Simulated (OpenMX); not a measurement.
Crystal: WS.

```
W S
1.0
     3.44485    0.00000    0.00000
     0.00000    3.44485    0.00000
     0.00000    0.00000    3.44485
W S
1 1
Cartesian
  1.7224 1.7224 1.7224
  0.0000 0.0000 0.0000
```

The cell was built by a generator and needn't be a form met in nature.

Base run:

| Property | Result |
| --- | --- |
| Program | OpenMX 3.8.5 |
| Functional | PBE |
| Dispersion | D4 |
| Potentials or basis | OpenMX 2013 PBE set, W7.0-s3p2d2f1, S7.0-s2p2d1f1, grid cutoff 400 Ry |
| k mesh | 7 × 7 × 7 |
| Occupations | fermi-dirac, width 0.05 eV |
| Spin | no spin polarisation |

Its results: band gap on the k mesh none (metal or under the smearing width); pressure -39.1 GPa.

Problem. The run is repeated on the same cell with these changes: dispersion from D4 to none. What comes out?

Solution. Band gap on the k mesh none (metal or under the smearing width); pressure -35.5 GPa.

Dispersion adds attraction, which lowers the pressure at fixed volume and, as a term added to the energy, leaves the levels alone.

Caveats: the pressure on the cell as given is tens of GPa; the basis of atomic orbitals isn't converged, which shifts pressures, moduli and gaps; pairwise dispersion overbinds metals, which lowers pressure and volume (some runs).

Wall time of the runs with 2 atoms in the input: PBE single point, 83 s; PBE+D4 single point, 83 s. They ran on one thread of Arm Neoverse V2. The times give a sense of scale, and aren't a controlled comparison. The hosts were shared, so the times are rough.
